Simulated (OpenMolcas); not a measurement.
# A workflow on F

We compute a series of 9 runs (ROHF/def2-SVP, CASSCF(7,4)/def2-SVP, CASPT2(7,4)/def2-SVP, CASPT2[IPEA 0](7,4)/def2-SVP, SC-NEVPT2(7,4)/def2-SVP, PC-NEVPT2(7,4)/def2-SVP, MC-PDFT[tPBE](7,4)/def2-SVP, MC-PDFT[ftPBE](7,4)/def2-SVP, and more) of F. 

The results are computed with OpenMolcas 26.06.

86 further runs of the same task are left out: 86 set aside as unsound or not needed.

## (1) The energy at ROHF/def2-SVP (run 1)

step1.input reads:

```
&gateway
baslib = $CurrDir
coord
1
angstrom
F        0.000000       0.000000       0.000000
basis = def2-SVP
group = NoSym
&seward
&scf
uhf
spin = 2
prorbitals = 1 2
&rasscf
fileorb = $Project.UnaOrb
spin = 2
nactel = 1 0 0
inactive = 4
ras2 = 1
outorbitals = Canonical
orblisting = Few
```

The basis set def2-SVP is read from a file made from the Basis Set Exchange's data (not shown).

Run with:

```sh
export MOLCAS_MEM=1860
pymolcas step1.input > step1.log
```

The program printed:

```text
--- Start Module: gateway ---
[...]
--- Stop Module: gateway /rc=_RC_ALL_IS_WELL_ ---
[...]
      Basis functions           14
[...]
--- Start Module: scf ---
[...]
       Convergence after   9 Iterations
[...]
::    Total SCF energy                                -99.2840512006
[...]
      Total spin, S                                     0.5012059072
[...]
--- Stop Module: scf /rc=_RC_ALL_IS_WELL_ ---
--- Start Module: rasscf ---
[...]
      Number of active orbitals                  1
[...]
      Spin quantum number                      0.5
[...]
      Active orbitals                            1
[...]
      Number of CSFs                             1
[...]
      Number of root(s) required                 1
[...]
      Convergence after  5 iterations
[...]
      printout of CI-coefficients larger than  0.05 for root  1
      energy=     -99.280473
      conf/sym  1     Coeff  Weight
             1  u   1.00000 1.00000
      Natural orbitals and occupation numbers for root  1
      sym 1:   1.000000
      ************************************************************************************************************************
      *                                                    Final results                                                     *
[...]
::    RASSCF root number  1 Total energy:    -99.28047308
[...]
      Total electronic charge=    9.000000
      Total            charge=   -0.000000
[...]
      Dipole Moment (debye):
      Origin of the operator (angstrom)=    0.0000    0.0000    0.0000
                   X= -2.1922E-16               Y= -4.8842E-16               Z= -3.3287E-16           Total=  6.3041E-16
      Quadrupole Moment (debye*angstrom):
[...]
--- Stop Module: rasscf /rc=_RC_ALL_IS_WELL_ ---
[...]
```

Wall time 1.9 s (1 thread of Arm Neoverse V2, shared host); peak memory 0.37 GiB.

## (2) The F atom: the energy at CASSCF(7,4)/def2-SVP (run 2)

step2.input reads:

```
* F CASSCF

&GATEWAY
 BasLib=$CurrDir
 Coord
 1
 angstrom
 F        0.000000       0.000000       0.000000
 Basis=def2-SVP
 Group=NoSym

&SEWARD

&RASSCF
 FileOrb=$CurrDir/step1.RasOrb
 Spin=2
 Nactel=7 0 0
 Inactive=1
 Ras2=4
 OrbListing=Few
 OrbAppear=Compact
```

The basis set def2-SVP is read from a file made from the Basis Set Exchange's data (not shown).

Run the same way, it converges to -99.28047 Eh (log not shown).

Runs 3 to 8 aren't shown in full; the table further down has their settings and results.

## (3) The F atom: the energy at MRCI(7,4)/def2-SVP (run 9)

step9.input reads:

```
* F MRCI
>>> EXPORT MOLCAS_PRINT=2

&GATEWAY
 BasLib=$CurrDir
 Coord
 1
 angstrom
 F        0.000000       0.000000       0.000000
 Basis=def2-SVP
 Group=NoSym

&SEWARD

&RASSCF
 FileOrb=$CurrDir/step2.RasOrb
 Spin=2
 Nactel=7 0 0
 Inactive=1
 Ras2=4
 OrbListing=Few
 OrbAppear=Compact

&MOTRA
 LumOrb
 Frozen=1

&GUGA
 Electrons=7
 Spin=2
 Inactive=0
 Active=4
 CIAll=1

&MRCI
 SDCI
```

The basis set def2-SVP is read from a file made from the Basis Set Exchange's data (not shown).

Run the same way, it converges to -99.43073 Eh (log not shown).

## (4) All runs side by side

| run | level | active rule | inactive | energy (Eh) | dipole moment (D) of the reference | wall time |
| --- | --- | --- | --- | --- | --- | --- |
| 1 | ROHF/def2-SVP | – | – | -99.280473 | 0.00 | 1.9 s |
| 2 | CASSCF(7,4)/def2-SVP | full valence | 1 | -99.280473 | 0.00 | 1.4 s |
| 3 | CASPT2(7,4)/def2-SVP | full valence | 1 | -99.424959 | 0.00 | 1.5 s |
| 4 | CASPT2[IPEA 0](7,4)/def2-SVP | full valence | 1 | -99.426855 | 0.00 | 1.5 s |
| 5 | SC-NEVPT2(7,4)/def2-SVP | full valence | 1 | -99.406070 | 0.00 | 1.5 s |
| 6 | PC-NEVPT2(7,4)/def2-SVP | full valence | 1 | -99.406346 | 0.00 | 1.5 s |
| 7 | MC-PDFT[tPBE](7,4)/def2-SVP | full valence | 1 | -99.530356 | 0.00 | 1.6 s |
| 8 | MC-PDFT[ftPBE](7,4)/def2-SVP | full valence | 1 | -99.561194 | 0.00 | 1.6 s |
| 9 | MRCI(7,4)/def2-SVP | full valence | 1 | -99.430731 | 0.00 | 1.6 s |

## (5) Summary of results

```
                                     quantity         value
                  F atom, run 9: total energy  -99.43073 Eh
F atom, run 9: dipole moment (CASSCF density)        0.00 D
```

**Reading.** Below the ROHF energy at the same shape and in the same basis (def2-SVP): CASSCF(7,4) +0.0 mEh; CASPT2(7,4) -144.5 mEh; CASPT2[IPEA 0](7,4) -146.4 mEh; SC-NEVPT2(7,4) -125.6 mEh; PC-NEVPT2(7,4) -125.9 mEh; MRCI(7,4) -150.3 mEh. Active-space methods hold only the correlation inside their space unless a perturbation or CI step follows. All runs together took 14 s, the longest 1.9 s.
